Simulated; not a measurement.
**BiBrO (PbFCl type type): Wannier inputs, tried as typed**

Aim: run 4 Wannier inputs for BiBrO (PbFCl type type) as typed, and read from each log whether it ends well.

Computed with an electronic-structure code (plane waves, PAW; the settings change from run to run, as each input shows, unless a step's input says otherwise).

## 1. The structure to begin with

The structure is tetragonal, space group P4/nmm (No. 129). Conventional cell: a = 3.919 Å, b = 3.919 Å, c = 8.159 Å, α = 90.00°, β = 90.00°, γ = 90.00°. Around O (site symmetry -4m2) lie 4 Bi at 2.32 Å. Around Bi (site symmetry 4mm) lie 4 O at 2.32 Å and 4 Br at 3.18 Å. Br (site symmetry 4mm) has 4 Bi at 3.18 Å as nearest neighbours.

Structure file:

```
CELL_PARAMETERS angstrom
3.91934 0.00000 0.00000
0.00000 3.91934 0.00000
0.00000 0.00000 8.15871
ATOMIC_POSITIONS crystal
O 0.50000 0.50000 0.00000
O 0.00000 0.00000 0.00000
Bi 0.50000 0.00000 0.84746
Bi 0.00000 0.50000 0.15254
Br 0.50000 0.00000 0.34243
Br 0.00000 0.50000 0.65757
```

The cell was relaxed beforehand with r2SCAN+rVV10; those runs aren't shown. No run includes spin-orbit coupling, which matters for Bi.

## 2. Input 1

input.yaml

```yaml
crystal:
  lattice:
    - [3.9193396968, 0.0, 0.0]
    - [0.0, 3.9193396968, 0.0]
    - [0.0, 0.0, 8.1587082705]
  atoms:
    - { symbol: O, position: [0.5, 0.5, 0.0] }
    - { symbol: O, position: [0.0, 0.0, 0.0] }
    - { symbol: Bi, position: [0.5, 0.0, 0.8474640805] }
    - { symbol: Bi, position: [0.0, 0.5, 0.1525359195] }
    - { symbol: Br, position: [0.5, 0.0, 0.3424335947] }
    - { symbol: Br, position: [0.0, 0.5, 0.6575664053] }
kpoints:
  mp_grid: { grid: [6, 6, 4] }
  band_path:
    path:
      - [[0.0, 0.0, 0.0], [-5.682125034194e-53, 0.5, 0.0], [0.5, 0.5, 0.0], [0.0, 0.0, 0.0], [0.0, 0.0, 0.5], [-5.682125034194e-53, 0.5, 0.5], [0.5, 0.5, 0.5], [0.0, 0.0, 0.5]]
      - [[-5.682125034194e-53, 0.5, 0.0], [-5.682125034194e-53, 0.5, 0.5]]
      - [[0.5, 0.5, 0.0], [0.5, 0.5, 0.5]]
    npoints: 10
hamiltonian:
  xc: pbe
scf:
  occupations: { method: fixed }
  n_extra_bands: 14
output:
  forces: false
  stress: false
  eigenvalues: true
  wannier:
    kmesh: [1, 1, 1]
    projections:
      - { species: Bi, l: s, shell: 6 }
      - { species: O, l: p, shell: 2 }
      - { species: Br, l: p, shell: 4 }
    minimise: true
    write_hr: true
    conv_tol: 1.0e-08
    max_iter: 1000
    disentanglement: { window: [-2.61, 21.62], frozen_window: [0.39, 10.42] }
  write_density: true
  write_potential: true
  elf: true
  volumetric_format: npy
```

Run with:

```bash
dft run input.yaml --threads 4 --pin off --max-ram 5529MiB --backend cpu --events-out ev --progress --plain --runs-dir out
```

What it wrote:

```text
Warning: RAYON_NUM_THREADS=4 ignored (pool sized by the plan → 4); use --threads N
scf.n_extra_bands = 14 over 28 filled bands (N_el = 56.0): the run solves 42 bands
Engine: dft, aarch64-unknown-linux-gnu
Pseudopotentials: kind: paw
Pseudopotential: O, paw, valence charge 6, recommended cutoff 420 eV (normal), O.paw
Pseudopotential: Bi, paw, valence charge 15, recommended cutoff 420 eV (normal), Bi.paw
Pseudopotential: Br, paw, valence charge 7, recommended cutoff 420 eV (normal), Br.paw
Functional definition: PBE
  parameter kappa = 0.804
  parameter beta = 0.06672455060314922
  exchange = pbe_x(kappa = kappa, mu = beta*pi^2/3)
  correlation = pbe_c(beta = beta)
Crystal: 6 atoms, lattice volume = 125.328 Å³
Basis set: ecut = 420 eV, 2443 PW (Γ)
Bands: 42, of which v1, the nominal top of the filled ones, is band 28 counted from 1 (27 counted from 0)
Symmetry: 16 space group operations
Space group: P4/nmm (ITA 129), of the structure as read, at distance tolerance 5.0e-5 Å
k-points: 30 of 144
Non-local potential: O, projectors of the file, l = 0: 2, l = 1: 2, l = 2: 1
Non-local potential: Bi, projectors of the file, l = 0: 2, l = 1: 2, l = 2: 2, l = 3: 2
Non-local potential: Br, projectors of the file, l = 0: 2, l = 1: 2, l = 2: 2
PAW form: soft (Blöchl's): semilocal exchange-correlation on the pseudo side does not see the compensation charge
PAW one-centre angular grid: O, 110 points (default); XC on 64 Gauss nodes
PAW one-centre angular grid: Bi, 590 points (default); XC on 64 Gauss nodes
PAW one-centre angular grid: Br, 110 points (default); XC on 64 Gauss nodes
Initial density: superposition of atomic densities (neutral atoms: chi_scale 0, normalization atom), corrected by the library's trained network
Initial wavefunctions: pseudopotential atomic-orbital guess
Functional: x = pbe(κ = 0.804, μ = 0.2195149727645171), c = pbe(β = 0.06672455060314922)
SCF iter   1: F=—  HF=-31496.027952 eV  |F-HF|=—  |Δ(HF+E_count)|=         —  Δρ=1.43e-3  dr2=2.66e-3  ethr=1.77e-3  ⟨swp⟩=5.2  Hψ=4688  notcnv=0  defer=354
preconditioner: auto → Resta (q_TF=auto, 2.386 Å⁻¹)  ε∞=2.6  [insulator: Δε(μ)=2.220 eV  Ē_g=19.796 eV  n_scr=30 (ndim 8)  ℏωp=24.8 eV  f_vac=0.004  ε∞_Penn≈2.6]
SCF iter   2: F=—  HF=-31496.027293 eV  |F-HF|=—  |Δ(HF+E_count)|=   6.60e-4  Δρ=8.50e-4  dr2=4.25e-4  ethr=4.75e-6  ⟨swp⟩=3.0  Hψ=2783  notcnv=0  defer=360
SCF iter   3: F=—  HF=-31496.027617 eV  |F-HF|=—  |Δ(HF+E_count)|=   3.24e-4  Δρ=4.26e-4  dr2=1.40e-4  ethr=7.60e-7  ⟨swp⟩=2.0  Hψ=1578  notcnv=0  defer=360
SCF iter   4: F=—  HF=-31496.027813 eV  |F-HF|=—  |Δ(HF+E_count)|=   1.97e-4  Δρ=1.87e-4  dr2=2.06e-5  ethr=2.50e-7  ⟨swp⟩=2.0  Hψ=1457  notcnv=0  defer=350
SCF iter   5: F=—  HF=-31496.027857 eV  |F-HF|=—  |Δ(HF+E_count)|=   4.36e-5  Δρ=6.43e-5  dr2=3.23e-6  ethr=3.68e-8  ⟨swp⟩=2.0  Hψ=1433  notcnv=0  defer=299
SCF iter   6: F=—  HF=-31496.027862 eV  |F-HF|=—  |Δ(HF+E_count)|=   4.65e-6  Δρ=9.98e-6  dr2=2.11e-7  ethr=5.77e-9  ⟨swp⟩=3.0  Hψ=1940  notcnv=0  defer=305
SCF iter   7: F=-31496.027862 eV  HF=-31496.027862 eV  |F-HF|=9.93e-9  |Δ(HF+E_count)|=   8.45e-8  Δρ=2.10e-6  dr2=5.76e-9  ethr=1.79e-10  ⟨swp⟩=13.2  Hψ=7060  notcnv=0
SCF 1 converged in 7 iterations: F = -31496.027862 eV  dr2 = 5.76e-9
NSCF: frozen V_eff on 93 k-points
NSCF: frozen V_eff on 1 k-points
NSCF: frozen V_eff on 1 k-points
SCF converged after 7 iterations
Free energy (F): -31496.027862 eV
Harris-Foulkes:  -31496.027862 eV  (|F-HF|=9.93e-9)
Internal energy: -31496.027862 eV  (E = F + TS)
E sigma→0 (E₀):  -31496.027862 eV
Fermi energy:    7.388699 eV
--- Per-component energies (eV) ---
  E_band       = -232.351179
  E_kinetic    = 1220.380832
  E_local      = -5568.991470  (includes V_loc(G=0)·N_el)
  E_nonlocal   = 1365.800772
  E_hartree    = 2052.716684
  E_xc         = -982.041552
  E_vxc        = -687.303439  (∫ρ·V_xc dr)
  E_paw        = -26135.530411  (= ΣΔE_a)
  E_vpaw       = -667.676840  (= ΣTr[D̂ρ^β])
  E_aug_tail   = 0.004037  (compensation charges beyond the density's cutoff)
  E_ewald      = -3448.366753
  E_smearing   = -0.000000  (= −TS)
  E_closure    = -0.000000  (closes the sum)
  Σ components = -31496.027862   (vs F -31496.027862, Δ=0.00e0)
--- Band table (eV; the first three rows and the last of 30) ---
  k-point 0: bands = ["-14.8000", "-14.6055", "-14.6055", "-14.5973", "-14.5921", "-14.5647", "-14.5438", "-14.5353", "-14.5353", "-14.5155", "-11.2139", "-8.7290", "-6.1918", "-6.0349", "-2.0803", "0.1790", "2.7103", "2.7103", "5.4955", "5.6418", "5.6418", "5.7733", "6.3471", "6.4238", "6.4238", "6.6092", "6.6092", "6.7473", "9.8079", "10.6929", "12.4333", "12.4333", "14.0914", "14.0914", "14.3870", "15.6497", "15.6997", "16.4624", "19.5375", "19.5375", "20.0008", "20.0477"]
  k-point 1: bands = ["-14.8000", "-14.6055", "-14.6055", "-14.5973", "-14.5921", "-14.5647", "-14.5439", "-14.5353", "-14.5353", "-14.5155", "-11.2134", "-8.7290", "-6.2957", "-5.9208", "-2.0881", "0.1622", "2.7145", "2.7145", "5.4950", "5.6168", "5.6168", "5.6386", "6.2838", "6.2838", "6.4295", "6.7936", "6.7936", "7.0019", "9.6935", "10.3700", "12.3533", "12.3533", "14.1315", "14.1315", "14.5131", "15.4777", "16.1024", "17.0760", "19.0655", "19.6300", "19.6300", "20.1258"]
  k-point 2: bands = ["-14.8000", "-14.6054", "-14.6054", "-14.5973", "-14.5921", "-14.5646", "-14.5439", "-14.5354", "-14.5354", "-14.5155", "-11.2129", "-8.7290", "-6.3568", "-5.8494", "-2.0960", "0.1455", "2.7189", "2.7189", "5.4949", "5.5401", "5.5907", "5.5907", "6.2151", "6.2151", "6.5096", "6.9084", "6.9084", "7.2484", "9.6172", "10.0051", "12.2764", "12.2764", "14.1679", "14.1679", "14.7282", "15.1745", "17.1789", "17.3455", "18.2833", "19.7326", "19.7326", "19.8129"]
  k-point 29: bands = ["-14.7877", "-14.7877", "-14.5788", "-14.5788", "-14.5378", "-14.5378", "-14.5328", "-14.5328", "-14.5216", "-14.5216", "-9.5212", "-9.5212", "-5.5591", "-5.5591", "-2.6175", "-2.6175", "2.8339", "2.8339", "4.2833", "4.2833", "5.0655", "5.0655", "5.5941", "5.5941", "6.3450", "6.3450", "6.4324", "6.4324", "11.4743", "11.4743", "12.7765", "12.7765", "13.2089", "13.2089", "17.4301", "17.4301", "18.3036", "18.3036", "19.0959", "19.0959", "20.2463", "20.2463"]
Wannier search: line search 1 of at most 1000: gauge-dependent spread (as the search counts it) 1.1485999 Å², largest recent change 9.4e-1 Å² and fall left 2.1e-1 Å² against conv_tol 1.0e-8 Å², 0 stops escaped
```

It took 13 s on 4 threads of Arm Neoverse N1, shared host; peak memory 0.63 GiB.

The windows are typed on the program's own energy scale, on which the last band filled by count tops at 7.45 eV.

The head of wannier.spreads.toml:

```toml
omega_i_ang2 = 13.51441436429716
omega_d_ang2 = 0.0000000000000000000000000000017144335522826508
omega_od_ang2 = 0.6755401451313185
omega_total_ang2 = 14.189954509428478
least_projectability = 0.0023963696913421938
b_vectors_match_mmn = true
n_iter = 19
converged = true
rejected_fitted_steps = 0
dis_converged = true
dis_n_iter = 56
dis_n_moved = 0
```

The functions (centres in Å, on-site energies from the top of the filled bands):

```csv
n,x,y,z,spread (Å²),on-site (eV),nearest atoms,distance (Å)
1,1.960,0.000,5.850,1.215,-1.663,Bi3,1.06
2,0.000,1.960,0.465,1.906,1.415,Bi4,0.78
3,1.960,1.960,0.083,0.757,-1.684,O1,0.08
4,1.960,1.960,0.121,0.684,-3.130,O1,0.12
5,1.960,1.960,-0.121,0.684,-3.130,O1,0.12
6,0.000,0.000,0.083,0.757,-1.684,O2,0.08
7,0.000,0.000,-0.121,0.684,-3.130,O2,0.12
8,0.000,0.000,0.121,0.684,-3.130,O2,0.12
9,1.960,0.000,2.619,1.424,-1.218,Br5,0.17
10,1.960,0.000,2.649,0.988,-1.077,Br5,0.14
11,1.960,0.000,2.649,0.988,-1.077,Br5,0.14
12,0.000,1.960,5.304,1.441,-1.192,Br6,0.06
13,0.000,1.960,5.509,0.988,-1.077,Br6,0.14
14,0.000,1.960,5.509,0.988,-1.077,Br6,0.14
```

Along the path each interpolated band stays within 0.38, 0.38, 0.99, 0.49, 0.89, 0.83, 0.48, 0.36, 0.32, 0.30, 0.28, 0.27 and so on, 2.50 at most for the rest, eV of the nearest computed level, from the lowest band up; bands outside the frozen window needn't match, and between the mesh's points a coarse mesh lets the others stray too.

Misses of an eV or more mean that the model does not follow those bands.

The least projectability is 0.00: some state is hardly reached by the trial orbitals.

What is wrong: The run ends without an error, but its result can't be used. The Wannier mesh is a single point. To mend it, use at least a few divisions an axis.

## 3. Input 2

Edit input.yaml of step 2 so:

```diff
@@ -24,3 +24,3 @@
   occupations: { method: fixed }
-  n_extra_bands: 14
+  n_extra_bands: 20
 output:
@@ -30,3 +30,3 @@
   wannier:
-    kmesh: [1, 1, 1]
+    kmesh: [4, 4, 2]
     projections:
@@ -35,2 +35,3 @@
       - { species: Br, l: p, shell: 4 }
+      - { species: Bi, l: p, shell: 6 }
     minimise: true
@@ -40,5 +41 @@
     disentanglement: { window: [-2.61, 21.62], frozen_window: [0.39, 10.42] }
-  write_density: true
-  write_potential: true
-  elf: true
-  volumetric_format: npy
```

Run with:

```bash
dft run input.yaml --threads 4 --pin off --max-ram 5529MiB --backend cpu --events-out ev --progress --plain --runs-dir out
```

What it wrote:

```text
Warning: RAYON_NUM_THREADS=4 ignored (pool sized by the plan → 4); use --threads N
scf.n_extra_bands = 20 over 28 filled bands (N_el = 56.0): the run solves 48 bands
[... 10 set-up lines as earlier in the session ...]
Crystal: 6 atoms, lattice volume = 125.328 Å³
Basis set: ecut = 420 eV, 2443 PW (Γ)
Bands: 48, of which v1, the nominal top of the filled ones, is band 28 counted from 1 (27 counted from 0)
[... 2 set-up lines as earlier in the session ...]
k-points: 30 of 144
[... 10 set-up lines as earlier in the session ...]
SCF iter   1: F=—  HF=-31496.028639 eV  |F-HF|=—  |Δ(HF+E_count)|=         —  Δρ=1.43e-3  dr2=2.68e-3  ethr=1.77e-3  ⟨swp⟩=5.2  Hψ=5214  notcnv=0  defer=530
preconditioner: auto → Resta (q_TF=auto, 2.386 Å⁻¹)  ε∞=2.3  [insulator: Δε(μ)=2.220 eV  Ē_g=21.777 eV  n_scr=30 (ndim 8)  ℏωp=24.8 eV  f_vac=0.004  ε∞_Penn≈2.3]
SCF iter   2: F=—  HF=-31496.027299 eV  |F-HF|=—  |Δ(HF+E_count)|=   1.34e-3  Δρ=8.79e-4  dr2=5.26e-4  ethr=4.79e-6  ⟨swp⟩=3.1  Hψ=2970  notcnv=0  defer=540
SCF iter   3: F=—  HF=-31496.027579 eV  |F-HF|=—  |Δ(HF+E_count)|=   2.80e-4  Δρ=4.50e-4  dr2=1.52e-4  ethr=9.40e-7  ⟨swp⟩=2.0  Hψ=1534  notcnv=0  defer=540
SCF iter   4: F=—  HF=-31496.027786 eV  |F-HF|=—  |Δ(HF+E_count)|=   2.08e-4  Δρ=2.30e-4  dr2=3.12e-5  ethr=2.72e-7  ⟨swp⟩=2.1  Hψ=1487  notcnv=0  defer=531
SCF iter   5: F=—  HF=-31496.027855 eV  |F-HF|=—  |Δ(HF+E_count)|=   6.88e-5  Δρ=9.30e-5  dr2=7.25e-6  ethr=5.57e-8  ⟨swp⟩=2.0  Hψ=1397  notcnv=0  defer=479
SCF iter   6: F=—  HF=-31496.027862 eV  |F-HF|=—  |Δ(HF+E_count)|=   6.61e-6  Δρ=2.63e-5  dr2=1.84e-6  ethr=1.29e-8  ⟨swp⟩=2.0  Hψ=1856  notcnv=0  defer=484
SCF iter   7: F=-31496.027862 eV  HF=-31496.027862 eV  |F-HF|=2.74e-8  |Δ(HF+E_count)|=   7.92e-8  Δρ=5.45e-6  dr2=6.42e-8  ethr=1.79e-10  ⟨swp⟩=14.6  Hψ=10524  notcnv=0
SCF 1 converged in 7 iterations: F = -31496.027862 eV  dr2 = 6.42e-8
NSCF: frozen V_eff on 93 k-points
NSCF: frozen V_eff on 15 k-points
the Wannier pass solved 15 of the 32 points of its mesh, and has the states at the others by symmetry: states obtained by the crystal's operations at points that were solved too leave a residual of 3.81e-13 eV (read by the count's bands and the next), within 1.67e-5 eV
NSCF: frozen V_eff on 15 k-points
the Wannier pass solved 15 of the 32 points of its mesh, and has the states at the others by symmetry: states obtained by the crystal's operations at points that were solved too leave a residual of 4.98e-13 eV (read by the count's bands and the next), within 1.67e-5 eV
SCF converged after 7 iterations
Free energy (F): -31496.027862 eV
Harris-Foulkes:  -31496.027862 eV  (|F-HF|=2.74e-8)
Internal energy: -31496.027862 eV  (E = F + TS)
E sigma→0 (E₀):  -31496.027862 eV
Fermi energy:    7.388719 eV
--- Per-component energies (eV) ---
  E_band       = -232.350429
  E_kinetic    = 1220.381212
  E_local      = -5568.997824  (includes V_loc(G=0)·N_el)
  E_nonlocal   = 1365.797484
  E_hartree    = 2052.725059
  E_xc         = -982.041453
  E_vxc        = -687.303417  (∫ρ·V_xc dr)
  E_paw        = -26135.529622  (= ΣΔE_a)
  E_vpaw       = -667.676264  (= ΣTr[D̂ρ^β])
  E_aug_tail   = 0.004037  (compensation charges beyond the density's cutoff)
  E_ewald      = -3448.366753
  E_smearing   = -0.000000  (= −TS)
  E_closure    = 0.000000  (closes the sum)
  Σ components = -31496.027862   (vs F -31496.027862, Δ=0.00e0)
--- Band table (eV; the first three rows and the last of 30) ---
  k-point 0: bands = ["-14.7999", "-14.6054", "-14.6054", "-14.5972", "-14.5920", "-14.5646", "-14.5438", "-14.5352", "-14.5352", "-14.5154", "-11.2140", "-8.7291", "-6.1917", "-6.0348", "-2.0803", "0.1790", "2.7102", "2.7102", "5.4954", "5.6417", "5.6417", "5.7734", "6.3471", "6.4239", "6.4239", "6.6093", "6.6093", "6.7474", "9.8078", "10.6929", "12.4333", "12.4333", "14.0914", "14.0914", "14.3871", "15.6498", "15.6998", "16.4625", "19.5375", "19.5375", "20.0008", "20.0477", "20.5819", "21.0316", "21.3687", "21.8192", "21.8667", "22.0935"]
  k-point 1: bands = ["-14.7999", "-14.6054", "-14.6054", "-14.5973", "-14.5920", "-14.5646", "-14.5438", "-14.5353", "-14.5353", "-14.5154", "-11.2135", "-8.7291", "-6.2956", "-5.9207", "-2.0881", "0.1622", "2.7144", "2.7144", "5.4949", "5.6168", "5.6168", "5.6386", "6.2838", "6.2838", "6.4295", "6.7937", "6.7937", "7.0020", "9.6935", "10.3700", "12.3532", "12.3532", "14.1314", "14.1314", "14.5132", "15.4778", "16.1024", "17.0760", "19.0655", "19.6301", "19.6301", "20.1258", "20.7124", "20.8893", "20.9770", "21.6607", "21.9129", "22.0648"]
  k-point 2: bands = ["-14.7999", "-14.6054", "-14.6054", "-14.5973", "-14.5920", "-14.5646", "-14.5438", "-14.5353", "-14.5353", "-14.5154", "-11.2130", "-8.7291", "-6.3567", "-5.8493", "-2.0960", "0.1455", "2.7188", "2.7188", "5.4948", "5.5401", "5.5906", "5.5906", "6.2152", "6.2152", "6.5096", "6.9084", "6.9084", "7.2485", "9.6172", "10.0050", "12.2764", "12.2764", "14.1678", "14.1678", "14.7283", "15.1745", "17.1790", "17.3455", "18.2833", "19.7326", "19.7326", "19.8129", "20.3390", "20.3724", "21.4942", "21.8414", "21.9895", "21.9895"]
  k-point 29: bands = ["-14.7877", "-14.7877", "-14.5787", "-14.5787", "-14.5377", "-14.5377", "-14.5328", "-14.5328", "-14.5216", "-14.5216", "-9.5213", "-9.5213", "-5.5590", "-5.5590", "-2.6176", "-2.6176", "2.8339", "2.8339", "4.2833", "4.2833", "5.0655", "5.0655", "5.5941", "5.5941", "6.3451", "6.3451", "6.4322", "6.4322", "11.4743", "11.4743", "12.7764", "12.7764", "13.2089", "13.2089", "17.4300", "17.4300", "18.3037", "18.3037", "19.0959", "19.0959", "20.2463", "20.2463", "22.6163", "22.6163", "23.4052", "23.4052", "23.6573", "23.6573"]
Wannier search: line search 1 of at most 1000: gauge-dependent spread (as the search counts it) 6.0833258 Å², largest recent change 5.3e-1 Å² and fall left 6.2e-2 Å² against conv_tol 1.0e-8 Å², 0 stops escaped
Wannier search: line search 100 of at most 1000: gauge-dependent spread (as the search counts it) 4.0319254 Å², largest recent change 3.2e-7 Å² and fall left 1.1e-7 Å² against conv_tol 1.0e-8 Å², 1 stop escaped
WARN: <dir> 230 periodic images of 230 elements of H(R) lie 4.88e-4 to 1.95e-3 Å beyond their element's nearest image, near the 9.77e-4 Å window within which an element is shared among its images; whether they share it moves the interpolated H(k) by 4.7e-1 eV (Frobenius norm, root mean square over the Brillouin zone); at the model's own mesh points H(k) does not change
```

It took 26 s on 4 threads of Arm Neoverse N1, shared host; peak memory 0.61 GiB.

The windows are typed on the program's own energy scale, on which the last band filled by count tops at 7.45 eV.

The head of wannier.spreads.toml:

```toml
omega_i_ang2 = 26.874588048164043
omega_d_ang2 = 0.09596922670252557
omega_od_ang2 = 3.9359540851562222
omega_total_ang2 = 30.90651136002279
least_projectability = 0.00010858525285831818
b_vectors_match_mmn = true
n_iter = 116
converged = true
rejected_fitted_steps = 1
dis_converged = true
dis_n_iter = 116
dis_n_moved = 0
dis_level_miss = 0.006000363635230462
```

The functions (centres in Å, on-site energies from the top of the filled bands):

| n | x | y | z | spread (Å²) | on-site (eV) | nearest atoms | distance (Å) |
| --- | --- | --- | --- | --- | --- | --- | --- |
| 1 | 1.962 | 0.001 | 7.646 | 2.456 | -0.825 | Bi3 | 0.73 |
| 2 | 0.002 | 1.960 | 0.512 | 2.456 | -0.825 | Bi4 | 0.73 |
| 3 | 1.960 | 1.960 | 0.000 | 0.742 | -1.949 | O1 | 0.00 |
| 4 | 1.959 | 1.960 | -0.008 | 0.904 | -1.759 | O1 | 0.01 |
| 5 | 1.960 | 1.960 | 0.008 | 0.904 | -1.759 | O1 | 0.01 |
| 6 | 0.000 | 0.000 | 0.000 | 0.742 | -1.949 | O2 | 0.00 |
| 7 | 0.000 | 0.000 | 0.008 | 0.904 | -1.759 | O2 | 0.01 |
| 8 | 0.000 | 0.000 | -0.008 | 0.904 | -1.759 | O2 | 0.01 |
| 9 | 1.960 | 0.000 | 2.827 | 1.502 | -0.947 | Br5 | 0.03 |
| 10 | 1.960 | 0.000 | 2.800 | 1.456 | -0.868 | Br5 | 0.01 |
| 11 | 1.960 | 0.000 | 2.800 | 1.456 | -0.867 | Br5 | 0.01 |
| 12 | 0.000 | 1.960 | 5.332 | 1.502 | -0.947 | Br6 | 0.03 |
| 13 | 0.000 | 1.960 | 5.358 | 1.456 | -0.868 | Br6 | 0.01 |
| 14 | 0.000 | 1.960 | 5.358 | 1.456 | -0.867 | Br6 | 0.01 |
| 15 | 2.272 | 0.460 | 6.552 | 2.010 | 0.963 | Bi3 | 0.66 |
| 16 | 1.404 | 0.044 | 6.563 | 2.013 | 1.072 | Bi3 | 0.66 |
| 17 | 2.189 | -0.507 | 6.556 | 2.011 | 0.999 | Bi3 | 0.66 |
| 18 | 0.242 | 1.459 | 1.604 | 2.011 | 0.993 | Bi4 | 0.66 |
| 19 | -0.556 | 1.991 | 1.595 | 2.013 | 1.073 | Bi4 | 0.66 |
| 20 | 0.301 | 2.427 | 1.606 | 2.010 | 0.967 | Bi4 | 0.66 |

Along the path each interpolated band stays within 2.37, 2.32, 0.64, 0.67, 0.49, 0.41, 0.59, 0.63, 0.20, 0.20, 0.06, 0.10 and so on, 2.15 at most for the rest, eV of the nearest computed level, from the lowest band up; bands outside the frozen window needn't match, and between the mesh's points a coarse mesh lets the others stray too.

Misses of an eV or more mean that the model does not follow those bands.

The least projectability is 0.00: some state is hardly reached by the trial orbitals.

[end of part 1 of 2]
